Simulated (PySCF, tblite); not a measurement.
# CH10Ge3O: geometry, infrared bands and NMR shifts

Aim: predict the infrared bands and NMR shifts of CH10Ge3O (`C[O][GeH]([GeH3])[GeH3]`).

Programs: tblite 0.8.0 and PySCF 2.14.0, with density-fitted response routines of our own. Each step states its level of theory. These are calculated values for one molecule in the gas phase, unless marked as measured. Atoms are numbered from 0 throughout.

## 1. The starting structure

15 atoms, charge 0, multiplicity 1; geometry from: force field or distance geometry start.

Bonds of the start (Å): C0–O1 1.40, O1–Ge2 1.78, Ge2–Ge3 2.42, Ge2–Ge4 2.41, C0–H5 1.10, C0–H6 1.11, C0–H7 1.11, Ge2–H8 1.55, Ge3–H9 1.55, Ge3–H10 1.56, Ge3–H11 1.54, Ge4–H12 1.54, Ge4–H13 1.56, Ge4–H14 1.53.

## 2. Geometry optimisation with GFN2-xTB

What the job is given:

```
{"job": {"kind": "relax", "xc": "GFN2-xTB", "basis": "xTB"}, "charge": 0, "multiplicity": 1}
C      2.512900    -0.254400    -0.519700
O      1.194600    -0.224800    -0.982300
Ge     0.000800    -0.040200     0.320700
Ge    -1.178000     2.048400    -0.023900
Ge    -1.697300    -1.748300     0.259300
H      2.600500     0.167900     0.496900
H      3.127200     0.319000    -1.243800
H      2.910900    -1.292400    -0.496600
H      0.738400    -0.025300     1.682400
H     -0.758900     2.965800     1.150500
H     -2.713700     1.803700    -0.032600
H     -0.679600     2.611400    -1.363500
H     -1.307100    -2.707700    -0.875400
H     -3.107900    -1.140200     0.002800
H     -1.647300    -2.474900     1.603300
```

On the command line:

```console
> OMP_NUM_THREADS=1 python probes_run.py task.json out
```

This one command runs all jobs of the session in turn.

Log:

```text
step      E/eV     max force
  0    -464.80911    1.592
  1    -464.90537    1.041
  2    -465.04136    0.723
  3    -465.08178    0.636
  4    -465.13385    0.612
  5    -465.15175    0.361
  6    -465.17549    0.331
  7    -465.19675    0.461
  8    -465.22216    0.524
  9    -465.23843    0.327
 10    -465.25051    0.327
 11    -465.26025    0.253
 12    -465.26661    0.194
 13    -465.27037    0.139
 14    -465.27308    0.100
 15    -465.27498    0.100
 16    -465.27628    0.090
 17    -465.27726    0.081
 18    -465.27818    0.077
 19    -465.27921    0.080
 20    -465.28030    0.095
 21    -465.28123    0.073
 22    -465.28197    0.078
 23    -465.28269    0.072
 24    -465.28359    0.115
 25    -465.28474    0.135
 26    -465.28594    0.105
 27    -465.28700    0.087
 28    -465.28797    0.088
 29    -465.28904    0.089
 30    -465.29012    0.097
 31    -465.29099    0.084
 32    -465.29162    0.076
 33    -465.29219    0.065
 34    -465.29294    0.077
 35    -465.29415    0.091
 36    -465.29606    0.120
 37    -465.29829    0.170
 38    -465.30058    0.169
 39    -465.30438    0.183
 40    -465.30870    0.238
 41    -465.30848    0.339
 42    -465.31423    0.155
 43    -465.31581    0.126
 44    -465.31908    0.131
 45    -465.32055    0.135
 46    -465.32252    0.135
 47    -465.32390    0.099
 48    -465.32505    0.080
 49    -465.32608    0.084
 50    -465.32720    0.107
 51    -465.32836    0.113
 52    -465.32944    0.088
 53    -465.33045    0.070
 54    -465.33166    0.124
 55    -465.33347    0.202
 56    -465.33602    0.220
 57    -465.33967    0.199
 58    -465.34438    0.195
 59    -465.34952    0.196
 60    -465.35382    0.230
 61    -465.35905    0.243
 62    -465.36313    0.227
 63    -465.36653    0.121
 64    -465.36887    0.210
 65    -465.37133    0.142
 66    -465.37475    0.107
 67    -465.37848    0.125
 68    -465.38227    0.145
 69    -465.38439    0.107
 70    -465.38601    0.101
 71    -465.38701    0.097
 72    -465.38803    0.080
 73    -465.38937    0.184
 74    -465.39096    0.118
 75    -465.39267    0.084
 76    -465.39321    0.065
 77    -465.39366    0.043
 78    -465.39399    0.043
 79    -465.39433    0.047
 80    -465.39462    0.045
 81    -465.39497    0.044
 82    -465.39540    0.045
 83    -465.39588    0.052
 84    -465.39623    0.043
 85    -465.39636    0.017
 86    -465.39639    0.016
 87    -465.39643    0.015
 88    -465.39649    0.027
 89    -465.39660    0.036
 90    -465.39672    0.035
 91    -465.39680    0.020
 92    -465.39683    0.015
 93    -465.39686    0.017
 94    -465.39690    0.016
 95    -465.39700    0.025
 96    -465.39713    0.028
 97    -465.39726    0.022
 98    -465.39733    0.017
 99    -465.39737    0.017
100    -465.39742    0.016
101    -465.39753    0.024
102    -465.39777    0.043
103    -465.39824    0.069
104    -465.39893    0.088
105    -465.39970    0.072
106    -465.40032    0.095
107    -465.40013    0.075
108    -465.40080    0.034
109    -465.40096    0.045
110    -465.40128    0.052
111    -465.40153    0.039
112    -465.40193    0.067
113    -465.40239    0.055
114    -465.40240    0.072
115    -465.40268    0.028
116    -465.40277    0.021
117    -465.40292    0.026
118    -465.40300    0.025
119    -465.40311    0.036
120    -465.40327    0.037
121    -465.40341    0.032
122    -465.40351    0.025
123    -465.40362    0.022
124    -465.40371    0.030
125    -465.40380    0.027
126    -465.40389    0.018
127    -465.40394    0.014
128    -465.40398    0.016
129    -465.40402    0.018
130    -465.40406    0.012
131    -465.40409    0.013
132    -465.40412    0.012
133    -465.40416    0.016
134    -465.40421    0.018
135    -465.40426    0.018
136    -465.40429    0.014
137    -465.40431    0.009
```

Step by step: (not every step is listed)

```tsv
step	energy from step 0 (eV)	largest force (eV/Å)
0	0.0000	1.5917
1	-0.0963	1.0406
2	-0.2323	0.7227
3	-0.2727	0.6357
4	-0.3247	0.6122
5	-0.3426	0.3607
6	-0.3664	0.3307
7	-0.3876	0.4606
8	-0.4130	0.5235
20	-0.4712	0.0947
32	-0.4825	0.0760
44	-0.5100	0.1306
56	-0.5269	0.2203
68	-0.5732	0.1448
80	-0.5855	0.0448
92	-0.5877	0.0147
104	-0.5898	0.0884
116	-0.5937	0.0210
128	-0.5949	0.0157
132	-0.5950	0.0122
133	-0.5951	0.0159
134	-0.5951	0.0177
135	-0.5952	0.0180
136	-0.5952	0.0136
137	-0.5952	0.0089
```

Close pairs (by a distance rule), those that changed most:

```tsv
bond	before (Å)	after (Å)	change (Å)
Ge3–H10	1.555	1.502	-0.054
Ge4–H13	1.557	1.505	-0.053
Ge3–H9	1.548	1.505	-0.043
Ge4–H12	1.536	1.495	-0.041
Ge3–H11	1.536	1.505	-0.031
Ge4–H14	1.529	1.502	-0.027
C0–H7	1.112	1.091	-0.021
Ge2–Ge4	2.409	2.389	-0.021
```

The next job starts from the end point, and lists it.

## 3. Harmonic vibrations with GFN2-xTB

What the job is given:

```
{"job": {"kind": "ir", "xc": "GFN2-xTB", "basis": "xTB"}, "charge": 0, "multiplicity": 1}
C      2.339199    -0.008483    -0.507851
O      1.170993    -0.768737    -0.321357
Ge    -0.232804    -0.181002     0.612490
Ge    -0.763149     2.054314    -0.149161
Ge    -1.723833    -2.021615     0.303773
H      2.946147     0.009720     0.401288
H      2.107182     1.025311    -0.791443
H      2.912423    -0.474680    -1.310893
H      0.265115    -0.074985     2.076020
H     -0.234347     3.154277     0.731145
H     -2.238163     2.322729    -0.232635
H     -0.248893     2.382567    -1.525423
H     -1.290198    -2.950425    -0.785085
H     -3.121142    -1.595916    -0.057622
H     -1.892944    -2.865086     1.534842
```

Log:

```text
mode    cm-1     km/mol
  1      27.3      0.24
  2      29.8      0.76
  3      53.8      0.46
  4      71.6      0.72
  5      83.4      0.69
  6     105.8      1.36
  7     130.3     12.34
  8     202.8      4.77
  9     236.9      1.65
 10     291.2     18.71
 11     348.7     25.39
 12     382.2     15.78
 13     396.7     43.81
 14     403.9     24.54
 15     472.0    139.96
 16     584.0    859.31
 17     641.3    187.79
 18     774.8    684.36
 19     791.9    303.13
 20     853.6     50.25
 21     858.3     68.91
 22     863.7    226.57
 23     871.3    138.45
 24    1052.0    129.85
 25    1134.9      4.02
 26    1140.0      6.15
 27    1417.3      0.44
 28    1478.0      2.44
 29    1485.6      2.54
 30    1632.1    573.93
 31    1892.8    210.88
 32    1916.0    218.14
 33    1989.2    460.41
 34    2000.6    372.83
 35    2012.6    711.82
 36    2045.1    490.10
 37    2886.0     51.76
 38    2937.1     39.12
 39    2976.3     32.80
```

Hardware: 1 thread of Arm Neoverse V1, shared host.

Which atoms move in the most intense modes:

```tsv
cm⁻¹	km/mol	atoms
584	859.3	H8 74 %
775	684.4	H12 26 %, H14 23 %, H13 22 %, H8 14 %
792	303.1	H9 27 %, H11 27 %, H10 21 %
1632	573.9	H8 98 %
1989	460.4	H9 49 %, H11 47 %
2001	372.8	H14 34 %, H13 29 %, H10 25 %
2013	711.8	H10 52 %, H14 17 %, H13 15 %, H9 11 %
2045	490.1	H12 81 %, H14 12 %
```

## 4. Nuclear shieldings: PBE0/pcSseg-1

Same as in step 3 but for these lines:

```diff
@@ -1,2 +1,2 @@
-{"job": {"kind": "ir", "xc": "GFN2-xTB", "basis": "xTB"}, "charge": 0, "multiplicity": 1}
+{"job": {"kind": "nmr", "xc": "PBE0", "basis": "pcSseg-1"}, "charge": 0, "multiplicity": 1}
 C      2.339199    -0.008483    -0.507851
```

Method: GIAO PBE0/pcSseg-1 NMR shielding, non-relativistic, gas phase.

Log:

```text
coarse grid: 57328 points
cycle   1  E = -6348.5710566588  dE = -1.721e+00  |g| = 1.576e+00  |ddm| = 3.662e+00
cycle   2  E = -6348.1632842415  dE =  4.078e-01  |g| = 2.050e+00  |ddm| = 2.198e+00
cycle   3  E = -6348.7128727273  dE = -5.496e-01  |g| = 5.229e-01  |ddm| = 1.897e+00
cycle   4  E = -6348.7621996957  dE = -4.933e-02  |g| = 1.001e-01  |ddm| = 3.926e-01
cycle   5  E = -6348.7631737782  dE = -9.741e-04  |g| = 2.360e-02  |ddm| = 8.713e-02
cycle   6  E = -6348.7632789661  dE = -1.052e-04  |g| = 6.572e-03  |ddm| = 2.808e-02
cycle   7  E = -6348.7632894398  dE = -1.047e-05  |g| = 1.498e-03  |ddm| = 5.961e-03
cycle   8  E = -6348.7632897993  dE = -3.595e-07  |g| = 4.194e-04  |ddm| = 1.453e-03
final grid: 115256 points
cycle   9  E = -6348.7631922550  dE = -7.319e-08  |g| = 4.344e-04  |ddm| = 1.880e-03
cycle  10  E = -6348.7631922507  dE =  4.333e-09  |g| = 4.858e-04  |ddm| = 5.406e-04
cycle  11  E = -6348.7631922735  dE = -2.277e-08  |g| = 6.483e-05  |ddm| = 3.028e-04
cycle  12  E = -6348.7631922742  dE = -7.058e-10  |g| = 1.147e-05  |ddm| = 5.594e-05
converged SCF energy = -6348.7631922742

GIAO shielding tensors (ppm)
atom      isotropic    diamagn.    paramagn.     s11        s22        s33       span
  0 C      127.010     243.813    -116.803     96.620     99.804    184.605     87.985
  1 O      342.814     403.034     -60.220    284.584    359.883    383.974     99.390
  2 Ge    1330.110    2756.250   -1426.140   1106.676   1254.277   1629.376    522.701
  3 Ge    1689.481    2756.191   -1066.710   1638.928   1693.551   1735.964     97.036
  4 Ge    1663.219    2754.628   -1091.409   1604.836   1656.866   1727.955    123.119
  5 H       28.120      29.170      -1.050     24.009     24.777     35.576     11.567
  6 H       28.311      30.614      -2.303     22.859     27.768     34.308     11.449
  7 H       27.648      28.645      -0.997     22.930     24.716     35.299     12.369
  8 H       25.570      29.370      -3.801     20.089     20.535     36.085     15.996
  9 H       28.162      29.114      -0.952     21.147     22.506     40.832     19.685
 10 H       28.501      29.164      -0.663     21.331     23.541     40.630     19.299
 11 H       28.051      29.425      -1.373     21.230     23.003     39.920     18.690
 12 H       28.256      28.699      -0.443     21.097     23.264     40.406     19.309
 13 H       28.336      28.569      -0.233     20.945     23.677     40.387     19.442
 14 H       28.162      28.370      -0.208     21.107     22.520     40.858     19.750
```

It took 46 s on 1 thread of Arm Neoverse V1, shared host; peak memory 0.97 GiB.

The references, computed at this level on geometries of the same kind, shield at (ppm): ¹H TMS 31.72, ¹³C TMS 186.9, ¹⁷O H2O 336.1, ⁷³Ge GeMe4 1331. Their shielding less the atom's gives the shift. The references are single molecules in the gas phase, so shifts against H2O, NH3, PH3, H3PO4 or CFCl3 are not on the usual liquid scales and can be off by tens of ppm. Atoms listed in one row are averaged.

```tsv
atoms	environment	σ (ppm)	δ (ppm)
C0	methyl carbon bonded to O	127.0	59.9
H8	hydrogen on a germanium bonded to 2 Ge, O	25.57	6.15
H5, H6, H7	hydrogen on a methyl carbon bonded to O	28.03	3.69
H9, H10, H11, H12, H13, H14	hydrogen on a germanium bonded to Ge	28.24	3.47
O1	oxygen bonded to C, Ge	342.8	-6.7
Ge2	germanium bonded to 2 Ge, O, H	1330	1
Ge3, Ge4	germanium bonded to Ge, 3 H	1676	-345
```

Charges from the same density, by scheme (e):

```tsv
atoms	Mulliken	IAO	Hirshfeld	ESP fit
C0	-0.01	-0.19	-0.05	-0.13
O1	-0.72	-0.61	-0.25	-0.37
Ge2	0.40	0.51	0.27	0.33
Ge3, Ge4	-0.02	0.19	0.20	0.10
```

Mayer bond orders: C0–O1 0.93, O1–Ge2 0.80, Ge2–Ge3 0.88, Ge2–Ge4 0.91.

## 5. Results

```
                                                                  quantity                 value
                                 strongest single infrared mode (GFN2-xTB)  584 cm⁻¹, 859 km/mol
                                              zero-point energy (GFN2-xTB)         56.4 kcal/mol
                                    ¹³C shifts against TMS (PBE0/pcSseg-1)              59.9 ppm
    ¹H shifts against TMS (PBE0/pcSseg-1, means over atoms taken as alike)  6.15, 3.69, 3.47 ppm
                                    ¹⁷O shifts against H2O (PBE0/pcSseg-1)              -6.7 ppm
⁷³Ge shifts against GeMe4 (PBE0/pcSseg-1, means over atoms taken as alike)           1, -345 ppm
```

The optimisation took 137 steps and gained 0.595 eV; among the close pairs (by a distance rule), Ge3–H10 changed most, from 1.555 to 1.502 Å. No mode is imaginary among the 39: a minimum at this level. The strongest single mode, at 584 cm⁻¹, moves mainly H8. Unscaled tight-binding wavenumbers are off by several per cent, some by more. Its intensities can rank the bands wrongly. At PBE0/pcSseg-1: The widest tensor belongs to Ge2: span 523 ppm, with a paramagnetic part of -1426 ppm. Spin-orbit coupling is left out, which matters for shieldings and couplings at and beside the heavy atoms.
